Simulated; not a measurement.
# WSe: energy against volume, part 2 of 2

Aim, for WSe: follow energy and moments against volume.

DFT PBE, scalar-relativistic, plane waves, PAW. The steps go on from the part before.

## (5) V/V0 = 0.96, start: antiferromagnetic, doubled cell, propagation vector (0, 1/2, 1/2)

input.yaml

```yaml
crystal:
  lattice:
    - [0.0, 2.8004986132, 2.8004986132]
    - [5.6009972264, 2.8004986132, 2.8004986132]
    - [5.6009972264, 5.6009972264, 0.0]
  atoms:
    - { symbol: W, position: [1.0, 1.0, 1.0], spin: 1.0 }
    - { symbol: Se, position: [0.25, 0.25, 0.0] }
    - { symbol: W, position: [1.0, 1.0, 0.5], spin: -1.0 }
    - { symbol: Se, position: [0.25, 0.25, 0.5] }
basis:
  ecutwfc: 420
kpoints:
  mp_grid: { grid: [12, 12, 6] }
hamiltonian:
  xc: pbe
scf:
  occupations: { method: gaussian, width: 0.1 }
  lower_state_search: "off"
output:
  forces: true
  stress: true
  eigenvalues: true
  populations: true
magnetization:
  spin_polarized: true
```

On the command line:

```
> dft run input.yaml --threads 1 --pin off --max-ram 2560MiB --backend cpu --events-out ev --progress --plain --runs-dir out
```

The program printed, shortened:

```text
Warning: RAYON_NUM_THREADS=1 ignored (pool sized by the plan → 1); use --threads N
[...]
Pseudopotentials: kind: paw
Pseudopotential: W, paw, valence charge 14, recommended cutoff 420 eV (normal), W.paw
Pseudopotential: Se, paw, valence charge 16, recommended cutoff 420 eV (normal), Se.paw
Functional definition: PBE
[...]
Crystal: 4 atoms, lattice volume = 87.855 Å³
Basis set: ecut = 420 eV, 1715 PW (Γ), exchange–correlation on 54×96×108 points (8 copies of the dense FFT grid, shifted against one another)
Bands: 38, of which v1, the nominal top of the filled ones, is band 30 counted from 1 (29 counted from 0)
Symmetry: 8 space group operations
Space group: P-4m2 (ITA 115), of the structure as read, at distance tolerance 4.4e-5 Å
Magnetic group: BNS 115.290 (UNI 950), of the structure as read, at distance tolerance 4.4e-5 Å
k-points: 100 of 864 (time reversal used)
[...]
Free energy (F): -31703.715469 eV
[...]
E sigma→0 (E₀):  -31703.703915 eV
Entropy (-TS):   -0.023108 eV (-5.777 meV/atom)
Fermi energy:    13.108884 eV
[...]
--- Forces (eV/Å), atoms counted from 1 ---
  atom   1  W      0.00000000     0.00000000    -0.00000000
  atom   2  Se    -0.00000000    -0.00000000     0.00000000
  atom   3  W      0.00000000     0.00000000    -0.00000000
  atom   4  Se     0.00000000    -0.00000000    -0.00000000
[...]
--- Stress (GPa, compression-positive) ---
        4.082064      -0.000000       0.000000
       -0.000000       4.127940       0.000000
        0.000000       0.000000       4.127940
  P = ⅓ Tr σ = 4.1126 GPa (41.126 kbar)
--- Band table (eV; the first three rows and the last of 200) ---
[...]
--- Löwdin populations: 4 sites ---
  site symbol       q [e]    m [muB]
     0      W     13.8790     0.7417
     1     Se     15.9059    -0.0000
     2      W     13.8790    -0.7417
     3     Se     15.9059    -0.0000
  spilling = 0.007171 (of n_electrons = 60.000000)
```

It took 63 s on 1 thread of Intel Xeon at 2.70GHz, shared host; peak memory 0.66 GiB.

Result: -7925.9260 eV/atom at zero smearing, pressure 4.11 GPa and no gap on the mesh. Site moments in spheres: W +0.44, W -0.44 μB; cell moment 0.00 μB.

## (6) V/V0 = 1.04, start: antiferromagnetic, doubled cell, propagation vector (0, 1/2, 1/2)

Changes to input.yaml since step 5:

```diff
@@ -2,5 +2,5 @@
   lattice:
-    - [0.0, 2.8004986132, 2.8004986132]
-    - [5.6009972264, 2.8004986132, 2.8004986132]
-    - [5.6009972264, 5.6009972264, 0.0]
+    - [0.0, 2.8762241646, 2.8762241646]
+    - [5.7524483293, 2.8762241646, 2.8762241646]
+    - [5.7524483293, 5.7524483293, 0.0]
   atoms:
```

On the command line:

```
> dft run input.yaml --threads 1 --pin off --max-ram 2560MiB --backend cpu --events-out ev --progress --plain --runs-dir out
```

The program printed, shortened:

```text
Warning: RAYON_NUM_THREADS=1 ignored (pool sized by the plan → 1); use --threads N
[...]
[... 4 set-up lines as earlier in the session ...]
[...]
Crystal: 4 atoms, lattice volume = 95.176 Å³
Basis set: ecut = 420 eV, 1875 PW (Γ), FFT grids on a1, a2−a3, −a1+a2, exchange–correlation on 60×60×80 points (8 copies of the dense FFT grid, shifted against one another)
Bands: 38, of which v1, the nominal top of the filled ones, is band 30 counted from 1 (29 counted from 0)
[... 1 set-up line as earlier in the session ...]
Space group: P-4m2 (ITA 115), of the structure as read, at distance tolerance 4.6e-5 Å
Magnetic group: BNS 115.290 (UNI 950), of the structure as read, at distance tolerance 4.6e-5 Å
k-points: 100 of 864 (time reversal used)
[...]
Free energy (F): -31703.687730 eV
[...]
E sigma→0 (E₀):  -31703.677158 eV
Entropy (-TS):   -0.021144 eV (-5.286 meV/atom)
Fermi energy:    11.833836 eV
[...]
--- Forces (eV/Å), atoms counted from 1 ---
  atom   1  W      0.00000000     0.00000000     0.00000000
  atom   2  Se     0.00000000    -0.00000000    -0.00000000
  atom   3  W      0.00000000     0.00000000     0.00000000
  atom   4  Se    -0.00000000    -0.00000000    -0.00000000
[...]
--- Stress (GPa, compression-positive) ---
       -4.797955       0.000000       0.000000
        0.000000      -4.575825       0.000000
        0.000000       0.000000      -4.575825
  P = ⅓ Tr σ = -4.6499 GPa (-46.499 kbar)
--- Band table (eV; the first three rows and the last of 200) ---
[...]
--- Löwdin populations: 4 sites ---
  site symbol       q [e]    m [muB]
     0      W     13.7947     1.1211
     1     Se     15.9914     0.0000
     2      W     13.7947    -1.1211
     3     Se     15.9914     0.0000
  spilling = 0.007130 (of n_electrons = 60.000000)
```

Wall time 59 s (1 thread of Intel Xeon at 2.70GHz, shared host); peak memory 0.65 GiB.

Read-out: -7925.9193 eV/atom at zero smearing, pressure -4.65 GPa and no gap on the mesh. Site moments in spheres: W +0.69, W -0.69 μB; cell moment 0.00 μB.

## (7) V/V0 = 1.1, start: antiferromagnetic, doubled cell, propagation vector (0, 1/2, 1/2)

Changes to input.yaml since step 6:

```diff
@@ -2,5 +2,5 @@
   lattice:
-    - [0.0, 2.8762241646, 2.8762241646]
-    - [5.7524483293, 2.8762241646, 2.8762241646]
-    - [5.7524483293, 5.7524483293, 0.0]
+    - [0.0, 2.93050531, 2.93050531]
+    - [5.86101062, 2.93050531, 2.93050531]
+    - [5.86101062, 5.86101062, 0.0]
   atoms:
```

On the command line:

```
> dft run input.yaml --threads 1 --pin off --max-ram 2560MiB --backend cpu --events-out ev --progress --plain --runs-dir out
```

The program printed, shortened:

```text
Warning: RAYON_NUM_THREADS=1 ignored (pool sized by the plan → 1); use --threads N
[...]
[... 4 set-up lines as earlier in the session ...]
[...]
Crystal: 4 atoms, lattice volume = 100.667 Å³
Basis set: ecut = 420 eV, 1923 PW (Γ), FFT grids on a1, a2−a3, −a1+a2, exchange–correlation on 60×60×80 points (8 copies of the dense FFT grid, shifted against one another)
Bands: 38, of which v1, the nominal top of the filled ones, is band 30 counted from 1 (29 counted from 0)
[... 1 set-up line as earlier in the session ...]
Space group: P-4m2 (ITA 115), of the structure as read, at distance tolerance 4.7e-5 Å
Magnetic group: BNS 115.290 (UNI 950), of the structure as read, at distance tolerance 4.7e-5 Å
k-points: 100 of 864 (time reversal used)
[...]
Free energy (F): -31703.450541 eV
[...]
E sigma→0 (E₀):  -31703.440318 eV
Entropy (-TS):   -0.020446 eV (-5.112 meV/atom)
Fermi energy:    11.009943 eV
[...]
--- Forces (eV/Å), atoms counted from 1 ---
  atom   1  W      0.00000000     0.00000000    -0.00000000
  atom   2  Se    -0.00000000     0.00000000     0.00000000
  atom   3  W      0.00000000     0.00000000    -0.00000000
  atom   4  Se     0.00000000    -0.00000000     0.00000000
[...]
--- Stress (GPa, compression-positive) ---
       -9.102102      -0.000000       0.000000
       -0.000000      -8.827239       0.000000
        0.000000       0.000000      -8.827239
  P = ⅓ Tr σ = -8.9189 GPa (-89.189 kbar)
--- Band table (eV; the first three rows and the last of 200) ---
[...]
--- Löwdin populations: 4 sites ---
  site symbol       q [e]    m [muB]
     0      W     13.7385     1.3719
     1     Se     16.0494    -0.0000
     2      W     13.7385    -1.3719
     3     Se     16.0494    -0.0000
  spilling = 0.007069 (of n_electrons = 60.000000)
```

Wall time 54 s (1 thread of Intel Xeon at 2.70GHz, shared host); peak memory 0.67 GiB.

Result: -7925.8601 eV/atom at zero smearing, pressure -8.92 GPa and no gap on the mesh. Site moments in spheres: W +0.87, W -0.87 μB; cell moment 0.00 μB.

## (8) V/V0 = 1.18, start: antiferromagnetic, doubled cell, propagation vector (0, 1/2, 1/2)

Changes to input.yaml since step 7:

```diff
@@ -2,5 +2,5 @@
   lattice:
-    - [0.0, 2.93050531, 2.93050531]
-    - [5.86101062, 2.93050531, 2.93050531]
-    - [5.86101062, 5.86101062, 0.0]
+    - [0.0, 2.9998920013, 2.9998920013]
+    - [5.9997840026, 2.9998920013, 2.9998920013]
+    - [5.9997840026, 5.9997840026, 0.0]
   atoms:
```

On the command line:

```
> dft run input.yaml --threads 1 --pin off --max-ram 2560MiB --backend cpu --events-out ev --progress --plain --runs-dir out
```

The program printed, shortened:

```text
[...]
SCF converged after 16 iterations
Magnetization: 0.0000 μB (30.0000 up, 30.0000 down)
Absolute magnetization: 3.5113 μB (∫|ρ↑−ρ↓|, with the PAW one-centre terms)
Spin contamination: 1.3724 ħ² per cell (⟨S²⟩ above its minimum at these occupations)
Per-site moments (μB) at R_I (Å): [(1.1308179195320804, 1.0716678562159103), (-2.0663051110913436e-17, 1.0716678562159103), (-1.1308179195320804, 1.0716678562159103), (4.8576280733850057e-17, 1.0716678562159103)]
Free energy (F): -31702.955516 eV
[...]
E sigma→0 (E₀):  -31702.944791 eV
Entropy (-TS):   -0.021450 eV (-5.363 meV/atom)
Fermi energy:    10.055979 eV
[...]
--- Forces (eV/Å), atoms counted from 1 ---
  atom   1  W      0.00000000     0.00000000    -0.00000000
  atom   2  Se    -0.00000000    -0.00000000    -0.00000000
  atom   3  W      0.00000000     0.00000000    -0.00000000
  atom   4  Se     0.00000000     0.00000000    -0.00000000
[...]
--- Stress (GPa, compression-positive) ---
      -12.573810      -0.000000       0.000000
       -0.000000     -12.237245       0.000000
        0.000000       0.000000     -12.237245
  P = ⅓ Tr σ = -12.3494 GPa (-123.494 kbar)
--- Band table (eV; the first three rows and the last of 200) ---
[...]
--- Löwdin populations: 4 sites ---
  site symbol       q [e]    m [muB]
     0      W     13.6694     1.7319
     1     Se     16.1228     0.0000
     2      W     13.6694    -1.7319
     3     Se     16.1228     0.0000
  spilling = 0.006927 (of n_electrons = 60.000000)
```

Wall time 58 s (1 thread of Intel Xeon at 2.70GHz, shared host); peak memory 0.74 GiB.

Result: -7925.7362 eV/atom at zero smearing, pressure -12.35 GPa and no gap on the mesh. Site moments in spheres: W +1.13, W -1.13 μB; cell moment 0.00 μB.

## (9) The sweep of the volume side by side

The cell is scaled evenly at fixed fractional positions; V0 is the volume of the base cell. Start: antiferromagnetic, doubled cell, propagation vector (0, 1/2, 1/2). Site moments are spin moments in atom-centred spheres that scale with the neighbour distance.

```
V/V0  energy above the lowest (meV/atom)  pressure (GPa)  cell moment (μB)  site moments (μB)
0.80                                 455            41.2              0.00     none over 0.05
0.86                                 186            22.9              0.00     none over 0.05
0.92                                49.0             9.9              0.00     none over 0.05
0.96                                9.26             4.1              0.00   W +0.44, W -0.44
1.00                                0.00            -0.8              0.00   W +0.57, W -0.57
1.04                                15.9            -4.6              0.00   W +0.69, W -0.69
1.10                                75.2            -8.9              0.00   W +0.87, W -0.87
1.18                                 199           -12.3              0.00   W +1.13, W -1.13
```

## (10) What came out

What follows sums up all 2 parts.

| quantity | value |
| --- | --- |
| lowest point, start “antiferromagnetic, doubled cell, propagation vector (0, 1/2, 1/2)” | V/V0 = 1.00 |

For the start “antiferromagnetic, doubled cell, propagation vector (0, 1/2, 1/2)” the lowest point lies at V/V0 = 1.00. The pressure passes through zero near V/V0 = 0.994, about 22.73 Å³/atom. The moments vanish at V/V0 = 0.92 and below and stand from 0.96 up, reaching 1.13 μB: expansion narrows the bands and favours magnetism. Spin-orbit coupling is left out for W.
